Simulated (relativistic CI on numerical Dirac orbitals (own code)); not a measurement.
# Bh LVII (Bh⁵⁶⁺): levels and lines, part 2 of 2

What are the lowest levels and the strongest lines of Bh⁵⁶⁺? One CI run answers it; runs with one setting changed show what the result hangs on.

Calculated with an in-house relativistic CI code, version 2; Dirac-Coulomb-Breit CI, KLI orbitals optimised for each configuration. Earlier steps stand in the parts before.

### 3 Slater integrals scaled by 0.9

The run's settings:

```ini
atom Bh  Z=107  charge=56  electrons=51
nucleus A=270  rms_radius_fm=5.9733
hamiltonian dirac-coulomb  breit=on  qed=on  c_scale=1
orbitals kli  potential=per-configuration
slater_scale 0.9
correlation none
mixing on
configurations
  [Kr] 4d10 4f5
  [Kr] 4d9 4f6
  [Kr] 4d10 4f4 5s
  [Ar] 3d10 4s2 4p5 4d10 4f6
  [Kr] 4d10 4f4 5p
  [Kr] 4d10 4f3 5s2
  [Ar] 3d10 4s 4p6 4d10 4f6
  [Kr] 4d10 4f3 5s 5p
  [Kr] 4d10 4f4 5d
  [Kr] 4d10 4f3 5s 5d
  [Kr] 4d10 4f3 5p2
  [Ar] 3d10 4p6 4d10 4f7
  [Ar] 3d10 4s2 4p5 4d10 4f4 5s2
end
```

From the record:

```text
status: converged
levels [i, E_cm, J2, conf, term, w_term, w_jj]:
  - [0, 0, 5, "4s2 4p6 4d10 4f5", "4G*", 0.3389, 0.9778]
  - [1, 231056.61, 7, "4s2 4p6 4d10 4f5", "4G*", 0.3954, 0.979]
  - [2, 243577.73, 5, "4s2 4p6 4d10 4f5", "6H*", 0.3001, 0.9672]
  - [3, 251206.25, 3, "4s2 4p6 4d10 4f5", "4F*", 0.3869, 0.9839]
  - [4, 269634.33, 1, "4s2 4p6 4d10 4f5", "4D*", 0.3656, 0.9659]
  - [5, 271649.26, 15, "4s2 4p6 4d10 4f5", "2L*", 0.3012, 0.9876]
  - [6, 284396.15, 9, "4s2 4p6 4d10 4f5", "2H*", 0.2475, 0.9525]
  - [7, 295828.49, 11, "4s2 4p6 4d10 4f5", "2I*", 0.213, 0.9645]
  - [8, 301366.4, 13, "4s2 4p6 4d10 4f5", "2K*", 0.2396, 0.956]
  - [9, 321155.05, 7, "4s2 4p6 4d10 4f5", "2G*", 0.2149, 0.9126]
  - [10, 344300.22, 9, "4s2 4p6 4d10 4f5", "2H*", 0.1886, 0.9189]
  - [11, 361553.54, 5, "4s2 4p6 4d10 4f5", "2D*", 0.1981, 0.9422]
  - "... 388 more rows left out ..."
n_levels_all: 9793
total_energy [Ha]: -39430.654704
configurations [conf, odd, states, E_av_cm, breit_Ha, qed_Ha, corr_Ha]:
  - ["4s2 4p6 4d10 4f5", 1, 2002, 863956, 64.95, 47.73, "-"]
  - ["4s2 4p6 4d9 4f6", 0, 30030, 4.64413e+06, 64.86, 47.72, "-"]
  - ["4s2 4p6 4d10 4f4 5s", 0, 2002, 5.66507e+06, 65.03, 47.82, "-"]
  - ["4s2 4p5 4d10 4f6", 1, 18018, 9.63966e+06, 64.7, 47.68, "-"]
  - ["4s2 4p6 4d10 4f4 5p", 1, 6006, 7.85528e+06, 65.03, 47.75, "-"]
  - ["4s2 4p6 4d10 4f3 5s2", 1, 364, 1.06172e+07, 65.11, 47.92, "-"]
  - ["4s 4p6 4d10 4f6", 0, 6006, 1.48317e+07, 64.71, 47.5, "-"]
  - ["4s2 4p6 4d10 4f3 5s 5p", 0, 4368, 1.27698e+07, 65.11, 47.85, "-"]
  - ["4s2 4p6 4d10 4f4 5d", 0, 10010, 1.00075e+07, 64.97, 47.74, "-"]
  - ["4s2 4p6 4d10 4f3 5s 5d", 1, 7280, 1.49532e+07, 65.05, 47.83, "-"]
  - ["4s2 4p6 4d10 4f3 5p2", 1, 5460, 1.50021e+07, 65.12, 47.78, "-"]
  - ["4p6 4d10 4f7", 1, 3432, 2.88376e+07, 64.48, 47.28, "-"]
  - ["4s2 4p5 4d10 4f4 5s2", 1, 6006, 1.93406e+07, 64.85, 47.87, "-"]
ionisation_energy [eV]: 3371.31
```

It took 8.2 s on 1 thread, shared host.

How the levels moved (cm⁻¹, from the main run's lowest level):

| level | main run | shift |
| --- | --- | --- |
| 4f5 [4f5/2^4 4f7/2] J=7/2° | 226755 | +4301.6 |
| 4f5 [4f5/2^4 4f7/2] J=5/2° | 240703 | +2874.3 |
| 4f5 [4f5/2^4 4f7/2] J=3/2° | 249216 | +1990.5 |
| 4f5 [4f5/2^4 4f7/2] J=1/2° | 269139 | +495.4 |
| 4f5 [4f5/2^4 4f7/2] J=15/2° | 273476 | -1826.4 |
| 4f5 [4f5/2^4 4f7/2] J=9/2° | 285548 | -1152.2 |
| 4f5 [4f5/2^4 4f7/2] J=11/2° | 298866 | -3037.9 |
| 4f5 [4f5/2^4 4f7/2] J=13/2° | 305051 | -3684.9 |
| 4f5 [4f5/2^4 4f7/2] J=7/2° (ii) | 324736 | -3581.3 |
| 4f5 [4f5/2^4 4f7/2] J=9/2° (ii) | 350735 | -6434.9 |
| 4f5 [4f5/2^4 4f7/2] J=5/2° (ii) | 370658 | -9104.9 |
| 4f5 [4f5/2^4 4f7/2] J=11/2° (ii) | 383256 | -9786.0 |

### 4 Without QED terms

The settings differ from step 3 so:

```diff
@@ -2,5 +2,5 @@
 nucleus A=270  rms_radius_fm=5.9733
-hamiltonian dirac-coulomb  breit=on  qed=on  c_scale=1
+hamiltonian dirac-coulomb  breit=on  qed=off  c_scale=1
 orbitals kli  potential=per-configuration
-slater_scale 0.9
+slater_scale 1
 correlation none
```

From the record:

```text
status: converged
levels [i, E_cm, J2, conf, term, w_term, w_jj]:
  - [0, 0, 5, "4s2 4p6 4d10 4f5", "4G*", 0.3426, 0.9726]
  - [1, 225883.83, 7, "4s2 4p6 4d10 4f5", "4G*", 0.3895, 0.9742]
  - [2, 239839.36, 5, "4s2 4p6 4d10 4f5", "6H*", 0.3051, 0.9594]
  - [3, 248352.69, 3, "4s2 4p6 4d10 4f5", "4F*", 0.3838, 0.9804]
  - [4, 268257.53, 1, "4s2 4p6 4d10 4f5", "4D*", 0.3626, 0.9574]
  - [5, 272617.26, 15, "4s2 4p6 4d10 4f5", "2L*", 0.297, 0.9852]
  - [6, 284649.57, 9, "4s2 4p6 4d10 4f5", "2H*", 0.2366, 0.9389]
  - [7, 297981.96, 11, "4s2 4p6 4d10 4f5", "2I*", 0.2036, 0.955]
  - [8, 304160.46, 13, "4s2 4p6 4d10 4f5", "2K*", 0.2323, 0.9463]
  - [9, 323795.01, 7, "4s2 4p6 4d10 4f5", "2G*", 0.2017, 0.8894]
  - [10, 349801.28, 9, "4s2 4p6 4d10 4f5", "2H*", 0.1777, 0.8973]
  - [11, 369760.29, 5, "4s2 4p6 4d10 4f5", "2D*", 0.1908, 0.923]
  - [12, 382319.87, 11, "4s2 4p6 4d10 4f5", "2H*", 0.2417, 0.8949]
  - [13, 393121.2, 3, "4s2 4p6 4d10 4f5", "4P*", 0.2573, 0.9592]
  - [14, 485775.28, 9, "4s2 4p6 4d10 4f5", "6H*", 0.393, 0.9398]
  - [15, 497739.99, 5, "4s2 4p6 4d10 4f5", "6F*", 0.3426, 0.963]
  - "... 384 more rows left out ..."
n_levels_all: 9793
total_energy [Ha]: -39478.42354
configurations [conf, odd, states, E_av_cm, breit_Ha, qed_Ha, corr_Ha]:
  - ["4s2 4p6 4d10 4f5", 1, 2002, 873141, 64.95, 47.73, "-"]
  - ["4s2 4p6 4d9 4f6", 0, 30030, 4.65436e+06, 64.86, 47.72, "-"]
  - ["4s2 4p6 4d10 4f4 5s", 0, 2002, 5.65317e+06, 65.03, 47.82, "-"]
  - ["4s2 4p5 4d10 4f6", 1, 18018, 9.66006e+06, 64.7, 47.68, "-"]
  - ["4s2 4p6 4d10 4f4 5p", 1, 6006, 7.85841e+06, 65.03, 47.75, "-"]
  - ["4s2 4p6 4d10 4f3 5s2", 1, 364, 1.05841e+07, 65.11, 47.92, "-"]
  - ["4s 4p6 4d10 4f6", 0, 6006, 1.48902e+07, 64.71, 47.5, "-"]
  - ["4s2 4p6 4d10 4f3 5s 5p", 0, 4368, 1.27517e+07, 65.11, 47.85, "-"]
  - ["4s2 4p6 4d10 4f4 5d", 0, 10010, 1.00147e+07, 64.97, 47.74, "-"]
  - ["4s2 4p6 4d10 4f3 5s 5d", 1, 7280, 1.49392e+07, 65.05, 47.83, "-"]
  - ["4s2 4p6 4d10 4f3 5p2", 1, 5460, 1.49991e+07, 65.12, 47.78, "-"]
  - ["4p6 4d10 4f7", 1, 3432, 2.89455e+07, 64.48, 47.28, "-"]
  - ["4s2 4p5 4d10 4f4 5s2", 1, 6006, 1.93188e+07, 64.85, 47.87, "-"]
ionisation_energy [eV]: 3371.06
```

It took 7.4 s on 1 thread, shared host.

How the levels moved (cm⁻¹, from the main run's lowest level):

| level | main run | shift |
| --- | --- | --- |
| 4f5 [4f5/2^4 4f7/2] J=7/2° | 226755 | -871.2 |
| 4f5 [4f5/2^4 4f7/2] J=5/2° | 240703 | -864.1 |
| 4f5 [4f5/2^4 4f7/2] J=3/2° | 249216 | -863.0 |
| 4f5 [4f5/2^4 4f7/2] J=1/2° | 269139 | -881.4 |
| 4f5 [4f5/2^4 4f7/2] J=15/2° | 273476 | -858.4 |
| 4f5 [4f5/2^4 4f7/2] J=9/2° | 285548 | -898.8 |
| 4f5 [4f5/2^4 4f7/2] J=11/2° | 298866 | -884.4 |
| 4f5 [4f5/2^4 4f7/2] J=13/2° | 305051 | -890.9 |
| 4f5 [4f5/2^4 4f7/2] J=7/2° (ii) | 324736 | -941.3 |
| 4f5 [4f5/2^4 4f7/2] J=9/2° (ii) | 350735 | -933.8 |
| 4f5 [4f5/2^4 4f7/2] J=5/2° (ii) | 370658 | -898.1 |
| 4f5 [4f5/2^4 4f7/2] J=11/2° (ii) | 383256 | -936.3 |

### 5 The first 3 configurations alone

The run's settings:

```ini
atom Bh  Z=107  charge=56  electrons=51
nucleus A=270  rms_radius_fm=5.9733
hamiltonian dirac-coulomb  breit=on  qed=on  c_scale=1
orbitals kli  potential=per-configuration
slater_scale 1
correlation none
mixing on
configurations
  [Kr] 4d10 4f5
  [Kr] 4d9 4f6
  [Kr] 4d10 4f4 5s
end
```

From the record:

```text
status: converged
levels [i, E_cm, J2, conf, term, w_term, w_jj]:
  - [0, 0, 5, "4d10 4f5", "4G*", 0.3435, 0.9725]
  - [1, 226219.74, 7, "4d10 4f5", "4G*", 0.3896, 0.9741]
  - [2, 240742.62, 5, "4d10 4f5", "6H*", 0.3058, 0.9587]
  - [3, 249137.46, 3, "4d10 4f5", "4F*", 0.3864, 0.9808]
  - [4, 269572.28, 1, "4d10 4f5", "4D*", 0.3623, 0.958]
  - [5, 272721.93, 15, "4d10 4f5", "2L*", 0.2972, 0.9854]
  - [6, 285520.25, 9, "4d10 4f5", "2H*", 0.2364, 0.9384]
  - [7, 298866.69, 11, "4d10 4f5", "2I*", 0.204, 0.9549]
  - [8, 305328.22, 13, "4d10 4f5", "2K*", 0.2318, 0.9457]
  - [9, 325684.33, 7, "4d10 4f5", "2G*", 0.2017, 0.8874]
  - [10, 352358.63, 9, "4d10 4f5", "2H*", 0.177, 0.8948]
  - [11, 372205.39, 5, "4d10 4f5", "2D*", 0.1896, 0.9217]
  - "... 388 more rows left out ..."
n_levels_all: 3131
total_energy [Ha]: -39430.69464
configurations [conf, odd, states, E_av_cm, breit_Ha, qed_Ha, corr_Ha]:
  - ["4d10 4f5", 1, 2002, 872721, 64.95, 47.73, "-"]
  - ["4d9 4f6", 0, 30030, 4.65289e+06, 64.86, 47.72, "-"]
  - ["4d10 4f4 5s", 0, 2002, 5.67383e+06, 65.03, 47.82, "-"]
```

It took 3.4 s on 1 thread, shared host.

How the levels moved (cm⁻¹, from the main run's lowest level):

| level | main run | shift |
| --- | --- | --- |
| 4f5 [4f5/2^4 4f7/2] J=7/2° | 226755 | -535.3 |
| 4f5 [4f5/2^4 4f7/2] J=5/2° | 240703 | +39.2 |
| 4f5 [4f5/2^4 4f7/2] J=3/2° | 249216 | -78.3 |
| 4f5 [4f5/2^4 4f7/2] J=1/2° | 269139 | +433.4 |
| 4f5 [4f5/2^4 4f7/2] J=15/2° | 273476 | -753.7 |
| 4f5 [4f5/2^4 4f7/2] J=9/2° | 285548 | -28.1 |
| 4f5 [4f5/2^4 4f7/2] J=11/2° | 298866 | +0.3 |
| 4f5 [4f5/2^4 4f7/2] J=13/2° | 305051 | +276.9 |
| 4f5 [4f5/2^4 4f7/2] J=7/2° (ii) | 324736 | +948.0 |
| 4f5 [4f5/2^4 4f7/2] J=9/2° (ii) | 350735 | +1623.5 |
| 4f5 [4f5/2^4 4f7/2] J=5/2° (ii) | 370658 | +1547.0 |
| 4f5 [4f5/2^4 4f7/2] J=11/2° (ii) | 383256 | +1352.8 |

### 6 What each setting moved

The summary covers parts 1 to 2.

| run | time | mean size of shift, levels followed (cm⁻¹) | lowest level | ionisation energy (eV) |
| --- | --- | --- | --- | --- |
| main run | 8.2 s | 0 | 4f5 [4f5/2^5] J=5/2° | 3371.4 |
| Slater integrals scaled by 0.9 | 8.2 s | 4023 | 4f5 [4f5/2^5] J=5/2° | 3371.3 |
| without QED terms | 7.4 s | 893 | 4f5 [4f5/2^5] J=5/2° | 3371.1 |
| the first 3 configurations alone | 3.4 s | 635 | 4f5 [4f5/2^5] J=5/2° | - |

### 7 Outcome

| quantity | value |
| --- | --- |
| lowest level | 4f5 [4f5/2^5] J=5/2° |
| first excitation | 4f5 [4f5/2^4 4f7/2] J=7/2°, 226755 cm⁻¹ |
| lowest level of the other parity | 4d9 4f6 [4d5/2^5 4f5/2^6] J=5/2, 388.61 eV |
| levels in the model | 9793 |
| fastest E1 line (by rate) to the lowest level among the lowest 400 of 9793 levels | 2.646 nm, from 4d9 4f6 [4d5/2^5 4f5/2^5 4f7/2] J=7/2 (vi) |
| ionisation energy | 3371.4 eV |

**Reading.** The lowest level is 4f5 [4f5/2^5] J=5/2°, 34 % pure in LS and 97 % in jj coupling; over the low levels the means are 28 and 95 %, so jj coupling describes them better. The largest mover is «Slater integrals scaled by 0.9» (4023 cm⁻¹ on average). The first configuration was taken from a lighter ion with as many electrons. Lifetimes count radiative decay inside the model alone.
